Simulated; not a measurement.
# PSe: atomisation energy in Python

How much energy holds PSe together? A script is to give an atomisation energy; the system is PSe.

Computed with the Python package of the program. Level of theory: B3LYP/6-31G*.

## (1) The structure

Bond lengths: P1–Se2 2.180 Å.

The script holds or builds the structure itself.

## (2) The script

File pse.py:

```python
"""Atomisation energy of PSe at the given geometry."""

from collections import Counter

import dft as az


def energy(molecule, charge=0, unpaired=0):
    calc = (
        molecule.calculation()
        .basis(gaussian="6-31G*")
        .functional("b3lyp")
    )
    if charge:
        calc = calc.charge(charge)
    if unpaired:
        calc = calc.spin("collinear", total=unpaired)
    report = calc.run(threads=1).report
    if report["published_state_doubts"]:
        print("  doubts:", report["published_state_doubts"])
    return report["free_energy_ev"]

geometry_ang = [
    ("P", (0.0, 0.0, 0.0)),
    ("Se", (0.0, 0.0, 2.18)),
]
geometry = az.Crystal.molecule()
for symbol, xyz in geometry_ang:
    geometry = geometry.atom(symbol, xyz)

# unpaired electrons of the ground-state atoms
unpaired = {"P": 3, "Se": 2}
counts = Counter(site.symbol for site in geometry.cartesian_sites)
atom_energy = {s: energy(az.Crystal.molecule().atom(s, (0, 0, 0)), 0, unpaired[s]) for s in counts}
whole = energy(geometry, 0, 1)
for s, e in atom_energy.items():
    print(f"{s:2s} x{counts[s]}  {e:14.5f} eV")
print(f"PSe: {whole:.5f} eV")
split = sum(counts[s] * e for s, e in atom_energy.items()) - whole
print(f"atomisation energy (no zero-point term): {96.485332 * split:.1f} kJ/mol, {split / sum(counts.values()):.3f} eV an atom")
```

## (3) The input behind the calls

The package turns the script's settings into the engine's input (first run):

```yaml
crystal:
  periodic: [false, false, false]
  atoms:
    - { symbol: P, position_ang: [0.0, 0.0, 0.0] }
basis:
  gaussian:
    orbitals: "6-31G*"
hamiltonian:
  xc: b3lyp
magnetization:
  spin_polarized: true
  initial_magnetization: 3.0
```

## (4) The run

Run with:

```sh
python pse.py
```

The program printed:

```text
P  x1     -9286.10569 eV
Se x1    -65340.92694 eV
PSe: -74630.58708 eV
atomisation energy (no zero-point term): 343.0 kJ/mol, 1.777 eV an atom
```

Wall time 4.7 s (1 thread of Arm Neoverse V2, shared host); peak memory 0.18 GiB.

## (5) Inputs of later runs

The engine's inputs for the other runs:

Run 2, against run 1:

```diff
@@ -4 +4 @@
-    - { symbol: P, position_ang: [0.0, 0.0, 0.0] }
+    - { symbol: Se, position_ang: [0.0, 0.0, 0.0] }
@@ -12 +12 @@
-  initial_magnetization: 3.0
+  initial_magnetization: 2.0
```

Run 3, against run 1:

```diff
@@ -4,0 +5 @@
+    - { symbol: Se, position_ang: [0.0, 0.0, 2.18] }
@@ -12 +13 @@
-  initial_magnetization: 3.0
+  initial_magnetization: 1.0
```

## (6) The runs side by side

The 3 runs, in the order started:

```csv
run,system,unpaired or total moment,energy (eV),<S²>,SCF cycles,CPU time (s)
1,P,3,-9286.1057,3.75,10,0.17
2,Se,2,-65340.9269,2.00,37,0.97
3,PSe,1,-74630.5871,0.76,43,3.2
```

Totals carry meaning only in balanced differences at one level of theory.

## (7) Outcome

```
                         quantity         value
atomisation energy, no zero point  343.0 kJ/mol
                    runs compared             3
```

What this shows: Zero-point motion and spin-orbit terms of the atoms are left out, and both would lower it. 343.0 kJ/mol from the electronic energies, without the zero-point term. The geometry is a force-field or estimated start, not a minimum of this method, and the basis set is short of its limit. All parts are taken at fixed geometry, without zero-point energy. The species is open-shell (spin multiplicity 2). b3lyp holds the VWN-RPA fit, as in Gaussian; the form of ORCA and Turbomole is b3lyp5. The spin-orbit lowering of heavy atoms is left out. The spin state was assumed, and another may lie lower.
